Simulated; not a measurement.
# 6 CH3CN in a periodic box: molecular dynamics, part 2 of 3

The plan is to see how the packed molecules move, order and perhaps react. The start is relaxed first. Runs: 300 steps of 0.75 fs under a Langevin thermostat at 500 K; 400 steps of 0.5 fs under a Langevin thermostat at 500 K. The molecules were packed at random to 0.979 g/cm³.

DFT PBE+D3(BJ), plane waves, PAW, scalar-relativistic, no spin polarisation. Earlier steps stand in the parts before.

### Step 5. Frames and traces

The trajectory, every 12 steps (energies from step 0); msd is the mean square displacement from the start, the centre of mass held:

```
time (fs)  T (K)  potential energy change (meV/atom)  msd H (Å²)  msd N (Å²)  msd C (Å²)
      0.0    486                                 0.0       0.000       0.000       0.000
      9.0    267                                34.9       0.028       0.003       0.004
     18.0    375                                18.5       0.053       0.011       0.009
     27.0    345                                38.7       0.103       0.030       0.017
     36.0    379                                36.8       0.154       0.059       0.029
     45.0    431                                44.3       0.194       0.103       0.037
     54.0    371                                49.6       0.236       0.145       0.037
     63.0    464                                44.3       0.270       0.179       0.033
     72.0    311                                51.8       0.280       0.208       0.039
     81.0    438                                43.6       0.293       0.213       0.055
     90.0    435                                47.9       0.314       0.190       0.077
     99.0    459                                43.0       0.407       0.184       0.083
    108.0    414                                57.4       0.493       0.198       0.088
    117.0    487                                49.0       0.554       0.225       0.095
    126.0    358                                68.0       0.596       0.238       0.108
    135.0    480                                52.6       0.635       0.250       0.113
    144.0    497                                47.3       0.750       0.260       0.108
    153.0    511                                51.6       0.856       0.271       0.113
    162.0    516                                47.5       1.004       0.270       0.127
    171.0    425                                66.7       1.121       0.269       0.145
    180.0    493                                55.5       1.210       0.274       0.162
    189.0    402                                63.1       1.397       0.270       0.169
    198.0    512                                46.7       1.497       0.271       0.185
    207.0    356                                60.6       1.600       0.264       0.182
    216.0    505                                44.1       1.701       0.245       0.174
    225.0    356                                50.1       1.758       0.229       0.179
```

time (fs), T (K) and a bar:
```
      0.0        486 ###########################
      9.8        233 
     19.5        388 ################
     29.2        372 ###############
     39.0        379 ###############
     48.8        396 #################
     58.5        484 ##########################
     68.2        379 ###############
     78.0        425 ####################
     87.8        405 ##################
     97.5        396 #################
    107.2        400 #################
    117.8        465 ########################
    127.5        379 ###############
    137.2        489 ###########################
    147.0        519 ##############################
    156.8        428 ####################
    166.5        505 #############################
    176.2        431 #####################
    186.0        393 #################
    195.8        493 ###########################
    205.5        431 #####################
    215.2        486 ###########################
    225.0        356 #############
```

Pair distribution over the second half of the run:

```
r (Å)  g H–H  g C–H  g C–C
 0.68   0.00   0.00   0.00
 0.84   0.00   0.00   0.00
 1.00   0.00   5.72   0.00
 1.16   0.00   8.62   0.00
 1.32   0.01   0.03   1.97
 1.48   0.13   0.00   7.06
 1.64   2.15   0.00   0.00
 1.80   4.87   0.04   0.00
 1.96   1.27   1.20   0.00
 2.12   0.43   2.42   0.00
 2.28   0.51   0.48   0.00
 2.44   0.48   0.26   0.00
 2.60   0.74   0.36   0.00
 2.76   0.79   0.58   0.01
 2.92   0.90   0.68   0.21
 3.08   0.97   1.03   0.48
 3.24   0.81   1.05   0.94
 3.40   0.85   1.13   0.95
 3.56   0.77   1.05   1.89
```

First peaks of g(r) (not always the tallest), and, where a minimum follows, the mean number of second-named atoms round a first-named one up to the next minimum:

```
pair  peak (Å)  height  minimum (Å)  neighbours
 H–H      1.80     4.9         2.12         2.3
 C–H      1.08    12.1         1.40         1.5
 C–C      1.48     7.1         1.64         1.0
```

Maxima of the velocity power spectrum (cm⁻¹, relative height; resolution about 300 cm⁻¹): 850 (74), 2260 (46).

### Step 6. Snapshots as a file

Positions (Å) and forces (eV/Å):

```xyz
36
Lattice="7.475 0.000 0.000 0.000 7.475 0.000 0.000 0.000 7.475" Properties=species:S:1:pos:R:3:forces:R:3 pbc="T T T" time_fs=75.0 T=380 dE=1.6263
C     4.870    5.329    3.718   -1.456    0.853    1.152
C     4.512    6.596    4.492   -0.177   -1.179   -1.026
N     4.191    7.455    5.215    0.305   -0.278   -0.701
H     5.905    5.121    3.963    0.181   -0.184   -0.391
H     4.247    4.518    4.172    0.505    0.454   -0.025
H     4.584    5.313    2.648    0.584    0.651    0.430
C     1.031    3.390   -0.119   -0.547    1.125   -0.211
C     1.893    3.030    0.956    2.775   -0.878    1.464
N     2.712    2.778    1.771   -2.210    0.547   -1.407
H     1.307    4.404   -0.484    0.165   -0.564    0.169
H     1.003    2.725   -0.991   -0.017   -0.059    0.276
H     0.037    3.517    0.315   -0.352   -0.260   -0.259
C     6.142    5.778   -0.355    0.226    0.796    0.910
C     5.022    4.946   -0.667    1.901    2.299    1.768
N     4.125    4.306   -0.916   -3.115   -2.376   -0.884
H     6.032    6.766   -0.842    0.013   -0.414   -0.037
H     6.376    6.019    0.747   -0.547   -0.770   -1.305
H     6.906    5.180   -0.823    1.159    0.325   -0.141
C     5.593    2.091    2.396   -1.609   -0.313    1.859
C     6.331    2.407    3.641   -1.167    0.269   -1.335
N     6.727    2.923    4.604    0.543   -0.353    0.253
H     6.036    2.481    1.515    0.582    0.691   -0.835
H     5.455    1.034    2.224    0.421   -0.620    0.155
H     4.485    2.397    2.475    1.545    0.211    0.039
C     1.501    5.283    3.462    0.343    1.467   -0.269
C     0.669    6.391    2.979   -1.200   -0.417   -0.074
N    -0.128    7.052    2.426    1.189   -0.455    0.706
H     2.342    5.367    2.787    0.473   -0.502   -0.377
H     1.962    5.390    4.446   -0.398    0.193    0.256
H     1.001    4.333    3.362   -0.313   -0.402    0.000
C     1.634   -0.106    6.934    0.108    1.074    0.156
C     2.569   -0.482    8.030    0.304    1.493   -1.033
N     3.421   -0.503    8.829   -0.744   -0.485   -0.444
H     1.886    0.849    6.363    0.543   -1.117    0.992
H     1.569   -0.851    6.149   -0.039   -0.435    0.032
H     0.641    0.117    7.347    0.027   -0.389    0.136
36
Lattice="7.475 0.000 0.000 0.000 7.475 0.000 0.000 0.000 7.475" Properties=species:S:1:pos:R:3:forces:R:3 pbc="T T T" time_fs=150.0 T=523 dE=1.9611
C     4.848    5.355    3.547    1.434   -1.915    0.014
C     4.433    6.525    4.240    0.853   -2.235   -1.989
N     4.091    7.534    4.632   -0.907    2.868    1.574
H     5.752    4.941    4.023   -0.085    0.166    0.219
H     4.169    4.487    3.599   -0.216    0.490   -0.005
H     5.178    5.479    2.505   -0.567    0.584    0.289
C     0.927    2.917   -0.010   -1.762    1.363   -0.237
C     1.995    2.815    0.870    2.561    0.616    2.349
N     2.857    2.839    1.663   -1.387   -0.048   -0.827
H     1.088    3.589   -0.852    0.249    0.097   -0.123
H     0.731    1.965   -0.385   -0.675   -1.752   -1.024
H     0.007    3.242    0.526    0.395   -0.104   -0.200
C     6.039    5.854   -0.406   -0.411    1.038   -2.331
C     5.038    4.855   -0.698   -2.258   -0.882    0.190
N     4.114    4.137   -0.843    1.609    1.036   -0.080
H     5.578    6.911   -0.450    0.589   -1.479    0.160
H     6.477    5.647    0.535    0.680    0.029    1.190
H     6.794    5.763   -1.238   -0.315    0.276    0.784
C     5.515    1.943    2.322    0.064    1.230    1.401
C     6.344    2.388    3.498   -3.588   -1.166   -3.030
N     6.769    2.758    4.484    1.898    1.118    2.751
H     5.708    2.692    1.561    0.013   -0.032   -0.615
H     5.995    1.022    2.132    0.234   -1.401   -0.992
H     4.360    1.864    2.383    1.978    0.180    0.673
C     1.655    5.214    3.641   -0.235    0.743   -2.743
C     0.650    6.062    3.129   -1.436    1.960    0.556
N    -0.002    6.980    2.821    0.036   -0.737   -0.316
H     1.688    4.444    2.908    0.652   -1.285   -0.561
H     2.485    5.877    3.458    0.948   -0.148    0.620
H     1.472    4.778    4.554   -0.226   -0.703    2.354
C     1.970   -0.448    6.727   -1.184   -0.162    0.674
C     2.712   -0.457    7.977    2.832   -0.436    2.150
N     3.489   -0.589    8.880   -2.767    0.583   -2.766
H     2.288    0.324    6.029    0.300    0.289    0.045
H     2.176   -1.415    6.237   -0.261    0.160    0.129
H     0.869   -0.299    6.945    0.956   -0.341   -0.283
36
Lattice="7.475 0.000 0.000 0.000 7.475 0.000 0.000 0.000 7.475" Properties=species:S:1:pos:R:3:forces:R:3 pbc="T T T" time_fs=225.0 T=356 dE=1.8034
C     5.113    5.395    3.494    0.079    0.064    1.347
C     4.745    6.671    4.047    0.076   -1.485   -0.587
N     4.226    7.534    4.591   -0.473    1.795    1.058
H     5.258    4.759    4.415   -0.300    0.081   -1.056
H     4.270    5.101    2.855    0.436   -0.374   -0.016
H     6.075    5.490    3.003   -0.167   -0.250   -0.398
C     0.897    2.755   -0.422    2.373    1.928   -0.214
C     1.807    2.894    0.778    0.416   -1.079    0.183
N     2.495    2.744    1.728   -1.434    0.689   -1.754
H     1.415    2.610   -1.422   -0.070    0.132    1.258
H     0.278    1.940   -0.263   -1.415   -1.728    0.394
H     0.261    3.627   -0.570   -0.058    0.180    0.166
C     6.002    5.983   -0.137    0.352    1.222   -1.502
C     5.038    4.944   -0.371   -2.087   -2.319   -1.923
N     4.192    4.189   -0.746    2.221    1.912    1.206
H     5.457    6.922   -0.481    0.519   -0.532    1.232
H     6.412    5.921    0.869   -0.178    0.668    0.220
H     6.870    6.056   -0.861   -0.668   -0.937    0.461
C     5.448    1.979    2.504    0.961    0.416   -1.192
C     6.095    2.455    3.699   -1.106   -0.806   -2.109
N     6.772    2.947    4.479    0.990    0.606    1.764
H     5.554    2.686    1.636   -0.192   -0.240    0.843
H     5.921    1.066    2.188    1.084   -0.498   -0.112
H     4.474    1.572    2.531   -1.648    0.411    0.698
C     1.547    5.084    3.695   -1.618    0.331   -0.302
C     0.750    6.168    3.127   -0.142    1.883    1.133
N     0.132    7.099    2.757    0.897   -1.349    0.044
H     0.798    4.276    3.906    0.876    0.028   -0.212
H     2.165    4.919    2.840    0.919   -1.196   -0.404
H     2.159    5.278    4.588   -0.279    0.423   -0.270
C     2.145   -0.452    6.827   -1.754   -1.465    0.147
C     2.990   -0.506    7.966   -0.723    0.419   -1.176
N     3.552   -0.515    8.960    1.127   -0.090    1.651
H     2.566   -0.080    5.918    0.659    0.810   -0.510
H     1.902   -1.528    6.564   -0.156    0.947    0.420
H     1.237    0.124    7.147    0.481   -0.597   -0.490
```

On run 1: Against a set 500 K the second half averages 454 K with a spread of 51 K (in equilibrium 36 atoms would scatter by about 68 K, over a far longer run). Over the second half H atoms stand 1.1 Å (root mean square) from where they began, and the farthest move is 2.5 Å.

### Step 7. Run 2

400 steps of 0.5 fs under a Langevin thermostat at 500 K, starting from the last frame of an earlier run, with new velocities. H is given a mass of 2.014 u.

Contents of input.yaml:

```yaml
accuracy: low
crystal:
  lattice:
    - [7.474581, 0.0, 0.0]
    - [0.0, 7.474581, 0.0]
    - [0.0, 0.0, 7.474581]
  atoms:
    - { symbol: C, position: [0.68406022, 0.72172838, 0.46750392] }
    - { symbol: C, position: [0.63487334, 0.89244404, 0.54144821] }
    - { symbol: "N", position: [0.565372, 1.00795027, 0.61425909] }
    - { symbol: H, position: [0.70344073, 0.63665576, 0.59062372] }
    - { symbol: H, position: [0.57130088, 0.68245664, 0.38201935] }
    - { symbol: H, position: [0.81280047, 0.73452062, 0.40175082] }
    - { symbol: C, position: [0.12005351, 0.36858721, -0.05640363] }
    - { symbol: C, position: [0.24170497, 0.38718658, 0.10413857] }
    - { symbol: "N", position: [0.33386149, 0.36706622, 0.23112029] }
    - { symbol: H, position: [0.18935317, 0.34917458, -0.19027096] }
    - { symbol: H, position: [0.03720298, 0.25951658, -0.03519561] }
    - { symbol: H, position: [0.03485462, 0.4852576, -0.07620391] }
    - { symbol: C, position: [0.80295157, 0.80050239, -0.01832709] }
    - { symbol: C, position: [0.67403157, 0.66151361, -0.04969174] }
    - { symbol: "N", position: [0.56083016, 0.56046329, -0.09978755] }
    - { symbol: H, position: [0.73005991, 0.92613285, -0.06435587] }
    - { symbol: H, position: [0.85788033, 0.7921178, 0.1162714] }
    - { symbol: H, position: [0.91911805, 0.81025224, -0.11515003] }
    - { symbol: C, position: [0.72887976, 0.26471614, 0.33498955] }
    - { symbol: C, position: [0.81539888, 0.3285037, 0.49482152] }
    - { symbol: "N", position: [0.90596336, 0.39430093, 0.59928362] }
    - { symbol: H, position: [0.74303812, 0.35941708, 0.21893955] }
    - { symbol: H, position: [0.79214877, 0.14261713, 0.29278269] }
    - { symbol: H, position: [0.5985941, 0.21027345, 0.33863955] }
    - { symbol: C, position: [0.20700853, 0.68013825, 0.49436139] }
    - { symbol: C, position: [0.10029209, 0.82524155, 0.41830533] }
    - { symbol: "N", position: [0.01764788, 0.94978677, 0.36888103] }
    - { symbol: H, position: [0.10680285, 0.5720784, 0.52255064] }
    - { symbol: H, position: [0.28969613, 0.65810042, 0.37993397] }
    - { symbol: H, position: [0.28887571, 0.70611498, 0.61388301] }
    - { symbol: C, position: [0.28703284, -0.06045159, 0.9133997] }
    - { symbol: C, position: [0.40007492, -0.06767503, 1.06570086] }
    - { symbol: "N", position: [0.47520713, -0.06895514, 1.19876131] }
    - { symbol: H, position: [0.34325898, -0.01069532, 0.79175706] }
    - { symbol: H, position: [0.25452071, -0.20442131, 0.8781229] }
    - { symbol: H, position: [0.16545106, 0.01656819, 0.95618891] }
basis:
  ecutwfc: 420.0
kpoints:
  mp_grid: { grid: [1, 1, 1] }
hamiltonian:
  xc: pbe
  dispersion: d3bj
scf:
  occupations: { method: fermi_dirac, width: 0.05 }
  lower_state_search: "off"
md:
  timestep: 0.5
  n_steps: 400
  ensemble: nvt_langevin
  temperature: 500.0
  initial_velocities: maxwell_boltzmann
  seed: 980074
  friction: 0.05
  masses: [{ species: H, mass: 2.014 }]
```

Launch:

```sh
> dft run input.yaml --threads 1 --pin off --max-ram 3072MiB --backend cpu --events-out ev --progress --plain --runs-dir out
```

Standard output (excerpt; [...] marks lines left out):

```text
Warning: md: disabling space-group detection — thermal motion breaks the input geometry's symmetry, so no spatial operation reduces the k-mesh or symmetrises the density; time reversal is kept, so that k and −k are solved as one point where they differ and the mesh holds both, and exact [...]
Warning: RAYON_NUM_THREADS=1 ignored (pool sized by the plan → 1); use --threads N
[...]
Pseudopotentials: kind: paw
Pseudopotential: C, paw, valence charge 4, recommended cutoff 420 eV (normal), C.paw
Pseudopotential: N, paw, valence charge 5, recommended cutoff 420 eV (normal), N.paw
[...]
Bands: 84, of which v1, the nominal top of the filled ones, is band 48 counted from 1 (47 counted from 0)
Symmetry: 1 space group operations
k-points: 1
[...]
SCF iter   1: F=—  HF=-5600.206317 eV  |F-HF|=—  |Δ(HF+E_count)|=         —  Δρ=4.52e-3  dr2=1.32e-1  ethr=1.77e-3  ⟨swp⟩=6.0  Hψ=384  notcnv=0  defer=6
[...]
md step     0: t =     0.00 fs  T =   486.1 K  F+E_penalty+E_count = -5600.20221666 eV  E_kin = 2.262050 eV  (10 SCF iters)
[...]
md step     4: t =     2.00 fs  T =   567.8 K  F+E_penalty+E_count = -5600.43494834 eV  E_kin = 2.642006 eV  (8 SCF iters)
md step     5: t =     2.50 fs  T =   596.5 K  F+E_penalty+E_count = -5600.43446531 eV  E_kin = 2.775699 eV  (7 SCF iters)
```

### Step 8. The output, continued: dynamics from the last frame of the run before

The log, continued (excerpt; [...] marks lines left out):

```text
md step     6: t =     3.00 fs  T =   575.4 K  F+E_penalty+E_count = -5600.41461482 eV  E_kin = 2.677676 eV  (7 SCF iters)
[...]
md step    22: t =    11.00 fs  T =   531.5 K  F+E_penalty+E_count = -5599.98850468 eV  E_kin = 2.473422 eV  (6 SCF iters)
[...]
md step    38: t =    19.00 fs  T =   527.0 K  F+E_penalty+E_count = -5599.96806386 eV  E_kin = 2.452309 eV  (6 SCF iters)
[...]
  atom   3  N      0.53471347    -2.21108884     0.08960389
  atom   4  H      0.02782333     0.59864933    -0.43675559
  atom   5  H      0.37921957    -0.09087854     1.37179542
  atom   6  H     -0.54341774    -0.07833365     0.29540719
  atom   7  C      2.73531266    -2.26194958    -0.85512806
  atom   8  C     -0.33729633     0.23238652     1.28712859
[...]
--- MD trajectory: 400 steps, t = 0.0 → 200.0 fs ---
  final state: T = 445.4 K   F+E_penalty+E_count = -5599.90792149 eV   E_kin = 2.072562 eV
```

It took 8.1 min on 1 thread of Intel Xeon 6975P-C (Granite Rapids), shared host; peak memory 0.51 GiB.

### Step 9. What the atoms did

The trajectory, every 16 steps (energies from step 0); msd is the mean square displacement from the start, the centre of mass held:

```
time (fs)  T (K)  potential energy change (meV/atom)  msd H (Å²)  msd C (Å²)  msd N (Å²)
      0.0    486                                 0.0       0.000       0.000       0.000
      8.0    667                                -2.2       0.037       0.005       0.004
     16.0    502                                 3.9       0.095       0.015       0.014
     24.0    528                                 7.7       0.116       0.028       0.025
     32.0    513                                12.5       0.169       0.039       0.024
     40.0    565                                -1.9       0.217       0.052       0.029
     48.0    511                                15.4       0.296       0.065       0.033
     56.0    549                                11.2       0.315       0.082       0.041
     64.0    479                                 7.9       0.334       0.101       0.058
     72.0    523                                 4.6       0.352       0.119       0.077
     80.0    504                                 7.5       0.342       0.128       0.101
     88.0    489                                11.8       0.312       0.139       0.121
     96.0    397                                18.5       0.333       0.138       0.128
    104.0    454                                 5.9       0.333       0.145       0.122
    112.0    346                                 9.9       0.375       0.139       0.113
    120.0    476                                -5.3       0.376       0.134       0.100
    128.0    414                                 8.7       0.397       0.124       0.089
    136.0    380                                10.9       0.391       0.127       0.077
    144.0    414                                 5.6       0.411       0.118       0.067
    152.0    392                                -1.2       0.456       0.109       0.063
    160.0    406                                 5.0       0.474       0.093       0.061
    168.0    557                                 7.4       0.523       0.084       0.069
    176.0    464                                 5.2       0.549       0.077       0.087
    184.0    468                                -0.6       0.585       0.075       0.104
    192.0    452                                12.1       0.621       0.082       0.108
    200.0    445                                 8.2       0.640       0.083       0.115
```

time (fs), T (K) and a bar:
```
      0.0        486 ###############
      8.5        648 ##############################
     17.5        569 #######################
     26.0        465 #############
     35.0        579 ########################
     43.5        516 ##################
     52.0        581 ########################
     61.0        544 ####################
     69.5        536 ####################
     78.5        525 ###################
     87.0        470 #############
     95.5        398 #######
    104.5        430 ##########
    113.0        327 
    121.5        465 #############
    130.5        392 ######
    139.0        429 ##########
    148.0        432 ##########
    156.5        443 ###########
    165.0        508 #################
    174.0        471 #############
    182.5        442 ###########
    191.5        451 ############
    200.0        445 ###########
```

Pair distribution over the second half of the run:

```
r (Å)  g H–H  g C–H  g C–C
 0.68   0.00   0.00   0.00
 0.84   0.00   0.00   0.00
 1.00   0.00   5.74   0.00
 1.16   0.00   8.63   0.00
 1.32   0.00   0.01   2.37
 1.48   0.07   0.00   6.58
 1.64   1.87   0.00   0.14
 1.80   5.19   0.02   0.00
 1.96   1.46   1.18   0.00
 2.12   0.45   2.43   0.00
 2.28   0.47   0.56   0.00
 2.44   0.39   0.30   0.00
 2.60   0.49   0.45   0.00
 2.76   0.84   0.67   0.00
 2.92   1.02   0.89   0.08
 3.08   0.91   0.90   0.25
 3.24   0.84   0.76   0.78
 3.40   0.89   1.08   1.63
 3.56   0.89   1.04   2.47
```

First peaks of g(r) (not always the tallest), and, where a minimum follows, the mean number of second-named atoms round a first-named one up to the next minimum:

```
pair  peak (Å)  height  minimum (Å)  neighbours
 H–H      1.80     5.2         2.44         2.8
 C–H      1.08    12.3         1.40         1.5
 C–C      1.40     6.7         1.72         1.0
```

[end of part 2 of 3]
